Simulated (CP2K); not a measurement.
# revPBE-D3(BJ)/TZV2P-MOLOPT-PBE-GTH (core potential) run of C2F6 (hexafluoroethane)

What is the energy change on altering one bond length of C2F6 (hexafluoroethane) at revPBE-D3(BJ)/TZV2P-MOLOPT-PBE-GTH (core potential)? 

Program for the calculation: CP2K 2026.2.

4 further runs of the same task are left out: 4 set aside as unsound or not needed.

### Step 1. Starting point

C2F6 has 8 atoms, charge 0, and is taken as a singlet. As SMILES, `FC(F)(F)C(F)(F)F`. The shape is that of a PBE0-D4/def2-TZVP optimisation.

Bond lengths: F1–C2 1.325 Å, C2–F3 1.325 Å, C2–F4 1.325 Å, C2–C5 1.549 Å, C5–F6 1.325 Å, C5–F7 1.325 Å, C5–F8 1.325 Å. Some angles: F1–C2–F3 109.1°, F1–C2–F4 109.1°, F1–C2–C5 109.8°, F3–C2–F4 109.1°, F3–C2–C5 109.8°, F4–C2–C5 109.8°, C2–C5–F6 109.8°, C2–C5–F7 109.8°, C2–C5–F8 109.8°, F6–C5–F7 109.1°.

### Step 2. The energy at revPBE-D3(BJ)/TZV2P-MOLOPT-PBE-GTH (core potential)

File gas.inp:

```
&GLOBAL
 PROJECT gas
 RUN_TYPE ENERGY
 PRINT_LEVEL MEDIUM
&END GLOBAL
&FORCE_EVAL
 METHOD QS
 &DFT
  BASIS_SET_FILE_NAME BASIS_MOLOPT_UZH
  POTENTIAL_FILE_NAME POTENTIAL_UZH
  &QS
   METHOD GPW
   EPS_DEFAULT 1.0E-10
  &END QS
  &MGRID
   CUTOFF 400
   REL_CUTOFF 50
   NGRIDS 4
  &END MGRID
  &POISSON
   PERIODIC NONE
   POISSON_SOLVER MULTIPOLE
  &END POISSON
  &SCF
   SCF_GUESS ATOMIC
   EPS_SCF 1.0E-06
   MAX_SCF 30
   &OT
    MINIMIZER CG
    PRECONDITIONER FULL_ALL
   &END OT
   &OUTER_SCF
    EPS_SCF 1.0E-06
    MAX_SCF 8
   &END OUTER_SCF
  &END SCF
  &XC
   &XC_FUNCTIONAL
    &PBE
     PARAMETRIZATION REVPBE
    &END PBE
   &END XC_FUNCTIONAL
   &VDW_POTENTIAL
    POTENTIAL_TYPE PAIR_POTENTIAL
    &PAIR_POTENTIAL
     TYPE DFTD3(BJ)
     PARAMETER_FILE_NAME dftd3.dat
     REFERENCE_FUNCTIONAL revPBE
     R_CUTOFF 15
    &END PAIR_POTENTIAL
   &END VDW_POTENTIAL
  &END XC
  &PRINT
   &MOMENTS
    PERIODIC F
    REFERENCE COM
    MAX_MOMENT 1
   &END MOMENTS
   &MO_CUBES
    NLUMO 5
    NHOMO -1
    WRITE_CUBE F
   &END MO_CUBES
   &HIRSHFELD OFF
   &END HIRSHFELD
  &END PRINT
 &END DFT
 &SUBSYS
  &CELL
   ABC 10.2 10 9.3
   PERIODIC NONE
  &END CELL
  &COORD
   SCALED T
   F    0.60439069   0.42312100   0.62389785
   C    0.56488873   0.46011700   0.49412258
   F    0.65640049   0.53597500   0.43433656
   F    0.54684069   0.35218600   0.41387419
   C    0.43495539   0.53957400   0.50592903
   F    0.45315833   0.64781400   0.58565699
   F    0.39515049   0.57606700   0.37610215
   F    0.34359951   0.46392200   0.56629677
  &END COORD
  &KIND F
   BASIS_SET TZV2P-MOLOPT-PBE-GTH-q7
   POTENTIAL GTH-PBE-q7
  &END KIND
  &KIND C
   BASIS_SET TZV2P-MOLOPT-PBE-GTH-q4
   POTENTIAL GTH-PBE-q4
  &END KIND
 &END SUBSYS
&END FORCE_EVAL
```

Started as:

```console
OMP_NUM_THREADS=1 cp2k.psmp -i gas.inp -o gas.out
```

Log:

```text
CP2K| version string:                                       CP2K version 2026.2
[...]
 GLOBAL| Method name                                                        CP2K
[...]
 GLOBAL| Run type                                                         ENERGY
[...]
 DFT| Spin restricted Kohn-Sham (RKS) calculation                            RKS
 DFT| Multiplicity                                                             1
[...]
 DFT| Charge                                                                   0
[...]
 FUNCTIONAL| PBE:
[...]
 QS| Method:                                                                 GPW
[...]
 QS| Density cutoff [a.u.]:                                                200.0
[...]
 QS| Relative density cutoff [a.u.]:                                        25.0
[...]
                             - Atoms:                                          8
[...]
                             - Spherical basis functions:                    232
[...]
 Number of electrons:                                                         50
[...]
     1 OT CG       0.15E+00    3.5     0.10429074      -152.5035451038 -1.53E+02
[...]
     2 OT CG       0.19E+00    3.2     0.00000078      -156.9855800740 -1.24E-09
  *** SCF run converged in     2 steps ***
[...]
  Overlap energy of the core charge distribution:               0.00000003366935
  Self energy of the core charge distribution:               -412.78310876695195
  Core Hamiltonian energy:                                    117.47411905665670
  Hartree energy:                                             170.01061310054214
  Exchange-correlation energy:                                -31.67475326747791
  Dispersion energy:                                           -0.01245023038909
  Total energy:                                              -156.98558007395076
[...]
                     Mulliken Population Analysis
 #  Atom  Element  Kind  Atomic population                           Net charge
       1     F        1          7.254523                             -0.254523
       2     C        2          3.236921                              0.763079
       3     F        1          7.254310                             -0.254310
       4     F        1          7.254278                             -0.254278
       5     C        2          3.236893                              0.763107
       6     F        1          7.254254                             -0.254254
       7     F        1          7.254520                             -0.254520
       8     F        1          7.254301                             -0.254301
 # Total charge                             50.000000                 -0.000000
[...]
  Dipole moment [Debye]
    X= -0.3076688E-04 Y= -0.2010111E-03 Z= -0.1508437E-03  Total=      0.0002532
[...]
 WARNING : did not converge in ot_eigensolver
 number of iterations          299  exceeded maximum
 current gradient / target gradient   2.9219866862139363E-004  /    1.0000000000000001E-005
[...]
 HOMO - LUMO gap [eV] :   10.295420
 ENERGY| Total FORCE_EVAL ( QS ) energy [hartree]           -156.985580073950757
[...]
```

Run time: 3.1 min. Hardware: 1 thread of AMD EPYC (Zen 3), shared host; peak memory 0.85 GiB.

### Step 3. The distorted shape, same level

File qs.inp:

```
&FORCE_EVAL
   METHOD QUICKSTEP
   &DFT
      BASIS_SET_FILE_NAME BASIS_MOLOPT_UZH
      POTENTIAL_FILE_NAME POTENTIAL_UZH
      &QS
         METHOD GPW
         EPS_DEFAULT 1.0E-10
      &END QS
      &MGRID
         CUTOFF 400
         REL_CUTOFF 50
         NGRIDS 4
      &END MGRID
      &POISSON
         PERIODIC NONE
         POISSON_SOLVER MULTIPOLE
      &END POISSON
      &SCF
         SCF_GUESS ATOMIC
         EPS_SCF 1.0E-06
         MAX_SCF 40
         &OT
            MINIMIZER DIIS
            PRECONDITIONER FULL_SINGLE_INVERSE
         &END OT
         &OUTER_SCF
            EPS_SCF 1.0E-06
            MAX_SCF 10
         &END OUTER_SCF
      &END SCF
      &XC
         &XC_FUNCTIONAL
            &PBE
               PARAMETRIZATION REVPBE
            &END PBE
         &END XC_FUNCTIONAL
         &VDW_POTENTIAL
            POTENTIAL_TYPE PAIR_POTENTIAL
            &PAIR_POTENTIAL
               TYPE DFTD3(BJ)
               PARAMETER_FILE_NAME dftd3.dat
               REFERENCE_FUNCTIONAL revPBE
               R_CUTOFF 15
            &END PAIR_POTENTIAL
         &END VDW_POTENTIAL
      &END XC
      &PRINT
         &MOMENTS
            PERIODIC F
            REFERENCE COM
            MAX_MOMENT 1
         &END MOMENTS
         &MO_CUBES
            NLUMO 5
            NHOMO -1
            WRITE_CUBE F
         &END MO_CUBES
         &HIRSHFELD OFF
         &END HIRSHFELD
      &END PRINT
   &END DFT
   &SUBSYS
      &CELL
         ABC 10.2 10.5 9.3
         PERIODIC NONE
      &END CELL
      &COORD
         UNIT bohr
         F      2.1875791    -0.4300903     2.8821404
         C      1.4261706     0.2690327     0.6014110
         F      3.1900788     1.7025412    -0.4492956
         F      0.9043473    -2.7903885    -1.5140864
         C     -1.0783212     1.7705524     0.8089029
         F     -0.7274557     3.8159920     2.2100782
         F     -1.8455689     2.4601702    -1.4727335
         F     -2.8392247     0.3409368     1.8698330
      &END COORD
      &TOPOLOGY
         &CENTER_COORDINATES
         &END CENTER_COORDINATES
      &END TOPOLOGY
      &KIND F
         BASIS_SET TZV2P-MOLOPT-PBE-GTH-q7
         POTENTIAL GTH-PBE-q7
      &END KIND
      &KIND C
         BASIS_SET TZV2P-MOLOPT-PBE-GTH-q4
         POTENTIAL GTH-PBE-q4
      &END KIND
   &END SUBSYS
&END FORCE_EVAL

&GLOBAL
   PROJECT qs
   RUN_TYPE ENERGY
   PRINT_LEVEL MEDIUM
&END GLOBAL
```

Started as:

```console
OMP_NUM_THREADS=1 cp2k.psmp -i qs.inp > qs.out 2>&1
```

Log, shortened:

```text
CP2K| version string:                                       CP2K version 2026.2
[...]
 GLOBAL| Method name                                                        CP2K
[...]
 GLOBAL| Run type                                                         ENERGY
[...]
 DFT| Spin restricted Kohn-Sham (RKS) calculation                            RKS
 DFT| Multiplicity                                                             1
[...]
 DFT| Charge                                                                   0
[...]
 FUNCTIONAL| PBE:
[...]
 QS| Method:                                                                 GPW
[...]
 QS| Density cutoff [a.u.]:                                                200.0
[...]
 QS| Relative density cutoff [a.u.]:                                        25.0
[...]
                             - Atoms:                                          8
[...]
                             - Spherical basis functions:                    232
[...]
 Number of electrons:                                                         50
[...]
     1 OT DIIS     0.80E-01    4.2     0.08177871      -152.8277798367 -1.53E+02
[...]
     8 OT DIIS     0.80E-01    3.3     0.00000061      -156.9057667368 -7.20E-10
  *** SCF run converged in     8 steps ***
[...]
  Overlap energy of the core charge distribution:               0.00000002893835
  Self energy of the core charge distribution:               -412.78310876695195
  Core Hamiltonian energy:                                    116.72203906259034
  Hartree energy:                                             170.62029531798930
  Exchange-correlation energy:                                -31.45241693713639
  Dispersion energy:                                           -0.01257544222885
  Total energy:                                              -156.90576673679917
[...]
                     Mulliken Population Analysis
 #  Atom  Element  Kind  Atomic population                           Net charge
       1     F        1          7.191082                             -0.191082
       2     C        2          3.315478                              0.684522
       3     F        1          7.190787                             -0.190787
[...]
  Dipole moment [Debye]
    X=  0.3816084E+00 Y=  0.2249394E+01 Z=  0.1554898E+01  Total=      2.7609974
[...]
 HOMO - LUMO gap [eV] :    3.338997
 ENERGY| Total FORCE_EVAL ( QS ) energy [hartree]           -156.905766736799166
[...]
```

It took 3.2 min on 1 thread of AMD EPYC (Zen 3), shared host; peak memory 0.85 GiB.

### Step 4. What came out

Level: revPBE-D3(BJ)/TZV2P-MOLOPT-PBE-GTH (core potential).

| quantity | value |
| --- | --- |
| first shape: total energy | -156.98558 Eh |
| first shape: dipole moment | 0.00 D |
| first shape: HOMO energy | -9.37 eV |
| first shape: LUMO energy | 0.92 eV |
| first shape: HOMO–LUMO gap | 10.30 eV |
| first shape: dispersion energy | -32.69 kJ/mol |
| distorted shape: total energy | -156.90577 Eh |
| distorted shape: dipole moment | 2.76 D |
| distorted shape: HOMO energy | -8.31 eV |
| distorted shape: LUMO energy | -4.97 eV |
| distorted shape: HOMO–LUMO gap | 3.34 eV |
| distorted shape: dispersion energy | -33.02 kJ/mol |
| energy change with the C2–F4 bond stretched from 1.325 to 1.988 Å | 2.172 eV |

One bond (distorted shape) is far stretched, which a spin-restricted single reference describes badly; a broken-symmetry solution may lie lower. With the C2–F4 bond stretched from 1.325 to 1.988 Å the energy rises by 2.17 eV (210 kJ/mol). The first shape isn't relaxed at this level, so the change isn't measured from a minimum. A restricted reference can't describe the breaking bond well at this length.
